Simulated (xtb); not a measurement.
# Two attempts at CH9NSi3 (SMILES [SiH3][SiH]1CN[SiH2]1)

Aim: a single-point energy of CH9NSi3 at GFN2-xTB.

The results are computed with xtb 6.7.1.

## 1. Starting point

CH9NSi3 has 14 atoms, charge 0, and is taken as a singlet. SMILES: `[SiH3][SiH]1CN[SiH2]1`. The coordinates come from a GFN2-xTB relaxation.

Bond lengths: Si1–Si2 2.310 Å, Si2–C3 1.936 Å, C3–N4 1.453 Å, Si2–Si5 2.336 Å, N4–Si5 1.716 Å, Si1–H6 1.466 Å, Si1–H7 1.466 Å, Si1–H8 1.467 Å, Si2–H9 1.482 Å, C3–H10 1.096 Å, C3–H11 1.096 Å, N4–H12 1.007 Å, Si5–H13 1.473 Å, Si5–H14 1.471 Å. Some angles: Si1–Si2–C3 113.7°, Si1–Si2–Si5 127.0°, C3–Si2–Si5 75.0°, Si2–C3–N4 97.0°, C3–N4–Si5 111.2°, Si2–Si5–N4 76.6°, Si1–Si2–H9 111.1°, C3–Si2–H9 107.2°, Si5–Si2–H9 115.5°, Si2–Si1–H6 109.6°.

## 2. First attempt

Contents of .CHRG:

```
0
```

Contents of .UHF:

```
0
```

Contents of struc.xyz:

```xyz
14

Si    -2.127330     0.934390     0.907990
Si     0.135780     0.643440     0.545150
C      0.677540    -1.213170     0.459410
N      1.226270    -1.174990    -0.885980
Si     1.211040     0.421140    -1.516540
H     -2.467780     2.353860     0.771820
H     -2.964400     0.209070    -0.052570
H     -2.600330     0.533680     2.237340
H      0.934090     1.284930     1.615850
H      1.433940    -1.503170     1.196950
H     -0.134880    -1.945340     0.530850
H      1.646830    -2.015760    -1.247560
H      2.550880     0.977360    -1.772420
H      0.478360     0.494550    -2.790270
```

On the command line:

```sh
$ xtb struc.xyz --gfn 2 --sp --iterations 3 > xtb.out 2> xtb.err
```

Log:

```text
* xtb version 6.7.1
   ID    Z sym.   atoms
    1   14 Si     1, 2, 5
    2    6 C      3
    3    7 N      4
    4    1 H      6-14

           -------------------------------------------------
          |                Calculation Setup                |
           -------------------------------------------------

          program call               : xtb struc.xyz --gfn 2 --sp --iterations 3
          coordinate file            : struc.xyz
          omp threads                :                     1

           -------------------------------------------------
          |                 G F N 2 - x T B                 |
           -------------------------------------------------

[... 2 lines left out ...]
        zeta-weighting                 0.500000
[... 34 lines left out ...]
          :  -> SCF convergence          0.1000000E-05 Eh   :
          :  -> wf. convergence          0.1000000E-03 e    :
[... 10 lines left out ...]
   *** convergence criteria cannot be satisfied within 3 iterations ***
[... 1 line left out ...]
         #    Occupation            Energy/Eh            Energy/eV
      -------------------------------------------------------------
         1        2.0000           -0.7752666             -21.0961
       ...           ...                  ...                  ...
         9        2.0000           -0.4289321             -11.6718
        10        2.0000           -0.4280629             -11.6482
        11        2.0000           -0.4244554             -11.5500
[... 8 lines of this table left out ...]
        20                         -0.1702191              -4.6319
       ...                                ...                  ...
        44                          1.0643488              28.9624
      -------------------------------------------------------------
                  HL-Gap            0.1227940 Eh            3.3414 eV
             Fermi-level           -0.2842023 Eh           -7.7335 eV

 SCC (total)                   0 d,  0 h,  0 min,  0.008 sec
 SCC setup                      ...        0 min,  0.000 sec (  1.775%)
 Dispersion                     ...        0 min,  0.000 sec (  0.769%)
 classical contributions        ...        0 min,  0.000 sec (  0.237%)
 integral evaluation            ...        0 min,  0.002 sec ( 22.088%)
 iterations                     ...        0 min,  0.002 sec ( 28.993%)
 molecular gradient             ...        0 min,  0.004 sec ( 44.207%)
 printout                       ...        0 min,  0.000 sec (  1.835%)

########################################################################
[ERROR] Program stopped due to fatal error
-3- Single point calculation terminated
-2- xtb_calculator_singlepoint: Electronic structure method terminated
-1- scf: Self consistent charge iterator did not converge
########################################################################
```

Standard error:

```text
ERROR STOP
Error termination. Backtrace:
abnormal termination of xtb
```

Run time: 0.076 s. Hardware: 1 thread of Intel Xeon at 2.70GHz, shared host.

## 3. What went wrong

The iterations ended before the threshold was met.

The log says `1- scf: Self consistent charge iterator did not converge`. In place of `xtb struc.xyz --gfn 2 --sp --iterations 3 > xtb.out 2> xtb.err` the sound input has `xtb mol.xyz --iterations 20 --gfn2 --sp > xtb.out 2> xtb.err`. These settings are changed for another try.

## 4. Second attempt

Contents of mol.xyz:

```xyz
14

Si    -2.127330     0.934390     0.907990
Si     0.135780     0.643440     0.545150
C      0.677540    -1.213170     0.459410
N      1.226270    -1.174990    -0.885980
Si     1.211040     0.421140    -1.516540
H     -2.467780     2.353860     0.771820
H     -2.964400     0.209070    -0.052570
H     -2.600330     0.533680     2.237340
H      0.934090     1.284930     1.615850
H      1.433940    -1.503170     1.196950
H     -0.134880    -1.945340     0.530850
H      1.646830    -2.015760    -1.247560
H      2.550880     0.977360    -1.772420
H      0.478360     0.494550    -2.790270
```

On the command line:

```sh
$ xtb mol.xyz --iterations 20 --gfn2 --sp > xtb.out 2> xtb.err
```

Log, cut to the lines that bear on the results:

```text
* xtb version 6.7.1
[...]
          :  # basis functions                  47          :
[...]
          :  # electrons                        30          :
[...]
          :  Hamiltonian                  GFN2-xTB          :
[...]
          :  net charge                          0          :
          :  unpaired electrons                  0          :
[...]
   *** convergence criteria satisfied after 14 iterations ***
[...]
         ::                     SUMMARY                     ::
         :::::::::::::::::::::::::::::::::::::::::::::::::::::
         :: total energy             -14.805172310760 Eh    ::
         :: gradient norm              0.000631650666 Eh/a0 ::
         :: HOMO-LUMO gap              3.372140507169 eV    ::
         ::.................................................::
         :: SCC energy               -14.959152258432 Eh    ::
         :: -> isotropic ES            0.037113022381 Eh    ::
         :: -> anisotropic ES          0.001193414387 Eh    ::
         :: -> anisotropic XC          0.006266861311 Eh    ::
         :: -> dispersion             -0.010662988904 Eh    ::
         :: repulsion energy           0.153979947673 Eh    ::
         :: add. restraining           0.000000000000 Eh    ::
         :: total charge               0.000000000000 e     ::
         :::::::::::::::::::::::::::::::::::::::::::::::::::::
[...]
        15        2.0000           -0.3447390              -9.3808 (HOMO)
        16                         -0.2208151              -6.0087 (LUMO)
[...]
molecular dipole:
                 x           y           z       tot (Debye)
 q only:       -0.086       0.650      -0.008
   full:        0.150       0.019      -0.061       0.413
molecular quadrupole (traceless):
[...]
          | TOTAL ENERGY              -14.805172310760 Eh   |
          | GRADIENT NORM               0.000631650666 Eh/α |
          | HOMO-LUMO GAP               3.372140507169 eV   |
           -------------------------------------------------
[...]
```

Standard error:

```text
normal termination of xtb
```

It took 0.048 s on 1 thread of Intel Xeon at 2.70GHz, shared host.

## 5. What came out

At GFN2-xTB:

| quantity | value |
| --- | --- |
| total energy | -14.80517 Eh |
| dipole moment | 0.41 D |
| HOMO energy | -9.38 eV |
| LUMO energy | -6.01 eV |
| HOMO–LUMO gap | 3.37 eV |
| dispersion energy | -28.00 kJ/mol |
| mean polarisability (D4 model) | 103.4 bohr³ |
